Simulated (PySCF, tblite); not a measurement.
# C2H8Ge: deprotonation, part 2 of 3

tblite 0.8.0 and PySCF 2.14.0. Atoms count from 0.

### Step 8. Harmonic vibrations with GFN2-xTB

Job settings and geometry (Å):

```
{"job": {"kind": "ir", "xc": "GFN2-xTB", "basis": "xTB"}, "charge": -1, "multiplicity": 1}
C     -1.276580     0.613874    -0.169053
C     -0.341206    -0.579823    -0.154309
Ge     1.632386     0.032758    -0.004736
H     -1.157503     1.185959     0.751677
H     -1.037217     1.279373    -1.002558
H     -2.338783     0.338815    -0.260026
H     -0.626823    -1.248072     0.661576
H     -0.479765    -1.150362    -1.085059
H      1.466361     0.359296     1.658406
H      2.143590    -1.540944     0.394553
```

The log of the run:

```text
mode    cm-1     km/mol
  1     125.7     49.37
  2     190.6      4.80
  3     219.7      2.10
  4     453.7     56.87
  5     557.7     90.37
  6     619.8    130.13
  7     719.2    172.06
  8     777.0    116.93
  9     930.5     66.73
 10     979.9    764.60
 11     997.0   1649.35
 12    1063.3    397.39
 13    1071.0   1857.95
 14    1242.8     39.36
 15    1259.8     15.43
 16    1405.8     18.68
 17    1516.8      9.53
 18    1529.3      2.45
 19    1531.7      4.76
 20    2830.3    203.40
 21    2843.4    240.43
 22    2932.2    110.44
 23    2949.1    142.28
 24    2985.2     62.95
ZPE 189.798  H(298)-E 207.086  G(298)-E 114.183 kJ/mol  S 311.60 J/(mol K)
```

Which atoms move in the most intense modes:

```
cm⁻¹  km/mol                               atoms
 719   172.1  H8 32 %, H6 19 %, H7 15 %, C1 14 %
 980   764.6  H5 23 %, H8 18 %, H7 18 %, H9 13 %
 997  1649.3           H8 35 %, H9 27 %, H5 15 %
1063   397.4                    C1 40 %, C0 29 %
1071  1858.0                    H9 49 %, H8 32 %
2830   203.4                    H5 76 %, H7 16 %
2843   240.4                    H7 74 %, H5 15 %
2949   142.3                             H4 87 %
```

### Step 9. Relaxing the molecule at PBE0-D3(BJ)/ma-def2-SVP

This step treats C₂H₇Ge−, `C[CH2][GeH2-]`.

The job, as its differences from that of step 8:

```diff
@@ -1,2 +1,2 @@
-{"job": {"kind": "ir", "xc": "GFN2-xTB", "basis": "xTB"}, "charge": -1, "multiplicity": 1}
+{"job": {"xc": "PBE0", "basis": "ma-def2-SVP", "d3": "d3bj", "grid": 1, "kind": "geom"}, "charge": -1, "multiplicity": 1}
 C     -1.276580     0.613874    -0.169053
```

The log of the run:

```text
step   0  E = -2156.74732134  max force = 0.022360
step   1  E = -2156.74824864  max force = 0.019267
step   2  E = -2156.75089480  max force = 0.006324
step   3  E = -2156.75123339  max force = 0.001802
step   4  E = -2156.75128328  max force = 0.000579
step   5  E = -2156.75131359  max force = 0.000704
step   6  E = -2156.75137319  max force = 0.000819
step   7  E = -2156.75140490  max force = 0.000718
step   8  E = -2156.75142397  max force = 0.000385
step   9  E = -2156.75142693  max force = 0.000151
optimisation converged
```

Wall time 28 s (1 thread of Arm Neoverse V2, shared host).

Relaxation path:

```
step  energy from step 0 (eV)  largest force component (eV/Å)
   0                   0.0000                          1.1498
   1                  -0.0252                          0.9907
   2                  -0.0972                          0.3252
   3                  -0.1065                          0.0927
   4                  -0.1078                          0.0298
   5                  -0.1086                          0.0362
   6                  -0.1103                          0.0421
   7                  -0.1111                          0.0369
   8                  -0.1116                          0.0198
   9                  -0.1117                          0.0078
```

Distances of close pairs at the start and the end, largest changes first:

```
  bond  before (Å)  after (Å)  change (Å)
Ge2–H9       1.702      1.617      -0.085
Ge2–H8       1.703      1.620      -0.083
 C0–H3       1.091      1.105      +0.014
 C0–H4       1.093      1.105      +0.012
 C1–H6       1.093      1.104      +0.011
C1–Ge2       2.072      2.063      -0.009
 C0–H5       1.101      1.109      +0.008
 C1–H7       1.100      1.106      +0.006
```

The end geometry stands in the next job.

```
                         at the end point                 value
  point group (found at 0.08 Å tolerance)                    C1
rotational constants (GHz, main isotopes)  23.353, 3.404, 3.182
```

### Step 10. Harmonic vibrations (C2H7Ge−, C[CH2][GeH2-], multiplicity 1): PBE0-D3(BJ)/ma-def2-SVP

Job settings and geometry (Å):

```
{"job": {"xc": "PBE0", "basis": "ma-def2-SVP", "d3": "d3bj", "grid": 2, "kind": "hessian"}, "charge": -1, "multiplicity": 1}
C     -1.281314     0.617431    -0.226220
C     -0.369246    -0.592379    -0.084106
Ge     1.621244    -0.063187     0.039641
H     -1.218089     1.265967     0.665769
H     -0.979086     1.242974    -1.085756
H     -2.351226     0.360286    -0.365524
H     -0.665599    -1.193239     0.793421
H     -0.473052    -1.248971    -0.968073
H      1.548716     0.439176     1.578185
H      2.152775    -1.536279     0.443758
```

The log of the run:

```text
coarse grid: 35080 points
cycle   1  E = -2156.6923594859  dE = -7.881e-01  |g| = 4.380e-01  |ddm| = 2.952e+00
cycle   2  E = -2156.6736920429  dE =  1.867e-02  |g| = 5.247e-01  |ddm| = 1.745e+00
cycle   3  E = -2156.7496281216  dE = -7.594e-02  |g| = 8.066e-02  |ddm| = 7.613e-01
cycle   4  E = -2156.7513927415  dE = -1.765e-03  |g| = 1.081e-02  |ddm| = 1.380e-01
cycle   5  E = -2156.7514205318  dE = -2.779e-05  |g| = 4.841e-03  |ddm| = 2.670e-02
cycle   6  E = -2156.7514266900  dE = -6.158e-06  |g| = 9.057e-04  |ddm| = 6.796e-03
final grid: 73064 points
cycle   7  E = -2156.7513930012  dE = -5.901e-08  |g| = 9.594e-04  |ddm| = 4.874e-03
cycle   8  E = -2156.7513929232  dE =  7.803e-08  |g| = 1.110e-03  |ddm| = 2.308e-03
cycle   9  E = -2156.7513932394  dE = -3.162e-07  |g| = 5.506e-05  |ddm| = 1.181e-03
cycle  10  E = -2156.7513932401  dE = -6.976e-10  |g| = 1.450e-05  |ddm| = 9.929e-05
cycle  11  E = -2156.7513932402  dE = -4.275e-11  |g| = 5.929e-06  |ddm| = 4.310e-05
converged SCF energy = -2156.7513932402

mode    cm-1
  1     126.0
  2     215.9
  3     230.6
  4     476.3
  5     571.3
  6     658.1
  7     743.1
  8     865.9
  9     926.4
 10     954.1
 11    1056.3
 12    1172.4
 13    1233.8
 14    1366.6
 15    1435.8
 16    1460.2
 17    1465.9
 18    1758.7
 19    1770.8
 20    2980.5
 21    3027.3
 22    3060.7
 23    3079.4
 24    3101.9
ZPE 201.798  H(298)-E 218.617  G(298)-E 126.568 kJ/mol  S 308.73 J/(mol K)
```

It took 1.8 min on 1 thread of Arm Neoverse V2, shared host; peak memory 1.6 GiB.

Zero-point energy 201.80 kJ/mol (xTB gave 189.80).

### Step 11. Single point (C2H7Ge−, C[CH2][GeH2-], multiplicity 1): wB97X-D3(BJ)/ma-def2-TZVP

Geometry: PBE0-D3(BJ)/ma-def2-SVP.

The job, as its differences from that of step 10:

```diff
@@ -1,2 +1,2 @@
-{"job": {"xc": "PBE0", "basis": "ma-def2-SVP", "d3": "d3bj", "grid": 2, "kind": "hessian"}, "charge": -1, "multiplicity": 1}
+{"job": {"kind": "sp", "xc": "wB97X", "basis": "ma-def2-TZVP", "d3": "d3bj", "grid": 2}, "charge": -1, "multiplicity": 1}
 C     -1.281314     0.617431    -0.226220
```

The log of the run:

```text
coarse grid: 35080 points
cycle   1  E = -2157.4216212851  dE = -7.785e-01  |g| = 5.452e-01  |ddm| = 2.145e+00
cycle   2  E = -2157.4452985168  dE = -2.368e-02  |g| = 4.618e-01  |ddm| = 1.456e+00
cycle   3  E = -2157.4639050905  dE = -1.861e-02  |g| = 4.230e-02  |ddm| = 2.823e-01
cycle   4  E = -2157.4644280922  dE = -5.230e-04  |g| = 1.482e-02  |ddm| = 2.082e-01
cycle   5  E = -2157.4645157576  dE = -8.767e-05  |g| = 5.921e-03  |ddm| = 9.716e-02
cycle   6  E = -2157.4645342675  dE = -1.851e-05  |g| = 2.096e-03  |ddm| = 2.475e-02
cycle   7  E = -2157.4645395840  dE = -5.316e-06  |g| = 5.924e-04  |ddm| = 1.934e-02
final grid: 73064 points
cycle   8  E = -2157.4645339558  dE = -5.506e-07  |g| = 3.278e-04  |ddm| = 1.139e-02
cycle   9  E = -2157.4645341013  dE = -1.454e-07  |g| = 2.307e-04  |ddm| = 6.053e-03
cycle  10  E = -2157.4645341353  dE = -3.406e-08  |g| = 1.012e-04  |ddm| = 2.057e-03
cycle  11  E = -2157.4645341607  dE = -2.542e-08  |g| = 2.515e-05  |ddm| = 4.062e-03
cycle  12  E = -2157.4645341611  dE = -3.579e-10  |g| = 6.578e-06  |ddm| = 3.970e-04
converged SCF energy = -2157.4645341611
```

Run time: 5.8 s. Hardware: 1 thread of Arm Neoverse V2, shared host; peak memory 0.64 GiB.

### Step 12. Optimising the geometry with GFN2-xTB

This step treats C₂H₇Ge−, `C[CH-][GeH3]`.

Job settings and geometry (Å):

```
{"job": {"kind": "relax", "xc": "GFN2-xTB", "basis": "xTB"}, "charge": -1, "multiplicity": 1}
C     -1.276500     0.625300    -0.169300
C     -0.412000    -0.595000    -0.144500
Ge     1.504600    -0.208300     0.226100
H     -1.269800     1.199800     0.767500
H     -0.985200     1.327400    -0.944800
H     -2.355500     0.363800    -0.367100
H     -0.453100    -1.151600    -1.084400
H      2.054100     0.727100    -0.879800
H      1.643600     0.520800     1.573600
H      2.315200    -1.496800     0.267400
```

The log of the run:

```text
step      E/eV     max force
  0    -268.46824    3.222
  1    -268.68510    1.915
  2    -268.80276    1.503
  3    -268.84734    1.190
  4    -268.92717    0.400
  5    -268.93953    0.372
  6    -268.97261    0.574
  7    -268.98852    0.511
  8    -269.00240    0.271
  9    -269.00916    0.170
 10    -269.01334    0.177
 11    -269.01706    0.171
 12    -269.02143    0.177
 13    -269.02572    0.198
 14    -269.03013    0.231
 15    -269.03466    0.194
 16    -269.03901    0.195
 17    -269.04269    0.151
 18    -269.04519    0.119
 19    -269.04667    0.101
 20    -269.04778    0.090
 21    -269.04898    0.112
 22    -269.05061    0.141
 23    -269.05248    0.124
 24    -269.05411    0.145
 25    -269.05555    0.127
 26    -269.05725    0.143
 27    -269.05931    0.154
 28    -269.06162    0.148
 29    -269.06367    0.103
 30    -269.06509    0.098
 31    -269.06600    0.087
 32    -269.06671    0.062
 33    -269.06732    0.053
 34    -269.06774    0.049
 35    -269.06802    0.051
 36    -269.06832    0.066
 37    -269.06876    0.069
 38    -269.06919    0.049
 39    -269.06943    0.029
 40    -269.06952    0.025
 41    -269.06957    0.021
 42    -269.06966    0.028
 43    -269.06977    0.031
 44    -269.06988    0.027
 45    -269.06997    0.031
 46    -269.07007    0.033
 47    -269.07022    0.032
 48    -269.07044    0.041
 49    -269.07064    0.037
 50    -269.07077    0.026
 51    -269.07085    0.023
 52    -269.07092    0.021
 53    -269.07100    0.026
 54    -269.07105    0.016
 55    -269.07108    0.012
 56    -269.07109    0.011
 57    -269.07110    0.008
```

Relaxation path: (not every step is listed)

```
step  energy from step 0 (eV)  largest force (eV/Å)
   0                   0.0000                3.2216
   1                  -0.2169                1.9151
   2                  -0.3345                1.5028
   3                  -0.3791                1.1896
   4                  -0.4589                0.4005
   5                  -0.4713                0.3719
   6                  -0.5044                0.5741
   7                  -0.5203                0.5113
   8                  -0.5342                0.2712
  12                  -0.5532                0.1775
  16                  -0.5708                0.1953
  20                  -0.5795                0.0898
  24                  -0.5859                0.1446
  28                  -0.5934                0.1476
  32                  -0.5985                0.0624
  36                  -0.6001                0.0656
  40                  -0.6013                0.0249
  44                  -0.6016                0.0275
  48                  -0.6022                0.0405
  52                  -0.6027                0.0210
  53                  -0.6028                0.0260
  54                  -0.6028                0.0163
  55                  -0.6028                0.0118
  56                  -0.6029                0.0107
  57                  -0.6029                0.0075
```

Distances of close pairs at the start and the end, largest changes first:

```
  bond  before (Å)  after (Å)  change (Å)
Ge2–H7       1.549      1.641      +0.092
C1–Ge2       1.990      1.904      -0.086
 C0–C1       1.496      1.525      +0.030
Ge2–H9       1.523      1.552      +0.029
 C0–H5       1.128      1.099      -0.029
 C0–H4       1.086      1.104      +0.018
Ge2–H8       1.538      1.553      +0.015
 C1–H6       1.093      1.108      +0.015
```

The end geometry stands in the next job.

### Step 13. Harmonic vibrations with GFN2-xTB

Job settings and geometry (Å):

```
{"job": {"kind": "ir", "xc": "GFN2-xTB", "basis": "xTB"}, "charge": -1, "multiplicity": 1}
C     -1.359087     0.625853    -0.193326
C     -0.416909    -0.573298    -0.160148
Ge     1.421577    -0.156769     0.106652
H     -1.170399     1.273507     0.666564
H     -1.307482     1.262271    -1.093416
H     -2.399252     0.280068    -0.120689
H     -0.524920    -1.124194    -1.115119
H      2.597070     0.733175    -0.613281
H      1.653227     0.439864     1.521747
H      2.271585    -1.448029     0.245786
```

The log of the run:

```text
mode    cm-1     km/mol
  1     196.0      0.51
  2     222.7      3.79
  3     229.4      1.11
  4     433.2    170.92
  5     451.8    174.30
  6     548.8     91.86
  7     785.9    130.43
  8     867.5    200.42
  9     890.0    616.79
 10     904.5    724.03
 11     992.6     65.92
 12    1022.4    214.01
 13    1052.4     46.16
 14    1132.8   1160.95
 15    1291.3     31.09
 16    1402.9     30.77
 17    1522.6      2.19
 18    1544.4     17.75
 19    1565.8    826.67
 20    1649.8   1070.80
 21    2729.2    280.16
 22    2765.2    235.38
 23    2878.4    237.22
 24    2948.1     97.93
ZPE 179.606  H(298)-E 196.743  G(298)-E 105.029 kJ/mol  S 307.61 J/(mol K)
```

The strongest bands and the atoms that carry them (share of the mass-weighted mode):

```
cm⁻¹  km/mol             atoms
 890   616.8  H9 54 %, H7 37 %
 904   724.0  H8 51 %, H7 40 %
1133  1161.0           H7 83 %
1566   826.7  H9 49 %, H8 48 %
1650  1070.8  H8 49 %, H9 49 %
2729   280.2           H6 85 %
2765   235.4           H4 80 %
2878   237.2           H5 88 %
```

### Step 14. Geometry optimisation at PBE0-D3(BJ)/ma-def2-SVP

This step treats C₂H₇Ge−, `C[CH-][GeH3]`.

The job, as its differences from that of step 13:

```diff
@@ -1,2 +1,2 @@
-{"job": {"kind": "ir", "xc": "GFN2-xTB", "basis": "xTB"}, "charge": -1, "multiplicity": 1}
+{"job": {"xc": "PBE0", "basis": "ma-def2-SVP", "d3": "d3bj", "grid": 1, "kind": "geom"}, "charge": -1, "multiplicity": 1}
 C     -1.359087     0.625853    -0.193326
```

The log of the run:

```text
step   0  E = -2156.69017517  max force = 0.011187
step   1  E = -2156.69587623  max force = 0.004000
step   2  E = -2156.69628754  max force = 0.003257
step   3  E = -2156.69640299  max force = 0.001288
step   4  E = -2156.69641890  max force = 0.001759
step   5  E = -2156.69643703  max force = 0.000545
step   6  E = -2156.69643907  max force = 0.000207
optimisation converged
```

It took 20 s on 1 thread of Arm Neoverse V2, shared host.

Along the way:

```
step  energy from step 0 (eV)  largest force component (eV/Å)
   0                   0.0000                          0.5753
   1                  -0.1551                          0.2057
   2                  -0.1663                          0.1675
   3                  -0.1695                          0.0662
   4                  -0.1699                          0.0905
   5                  -0.1704                          0.0280
   6                  -0.1704                          0.0106
```

Distances of close pairs at the start and the end, largest changes first:

```
  bond  before (Å)  after (Å)  change (Å)
C1–Ge2       1.904      1.880      -0.024
 C0–H4       1.104      1.124      +0.021
Ge2–H7       1.641      1.620      -0.021
Ge2–H8       1.553      1.574      +0.020
 C0–H3       1.093      1.109      +0.016
Ge2–H9       1.552      1.566      +0.014
 C0–C1       1.525      1.512      -0.014
 C0–H5       1.099      1.110      +0.012
```

The end geometry stands in the next job.

```
                         at the end point                 value
  point group (found at 0.08 Å tolerance)                    C1
rotational constants (GHz, main isotopes)  26.664, 3.637, 3.415
```

(Part 2 of 3 ends here.)
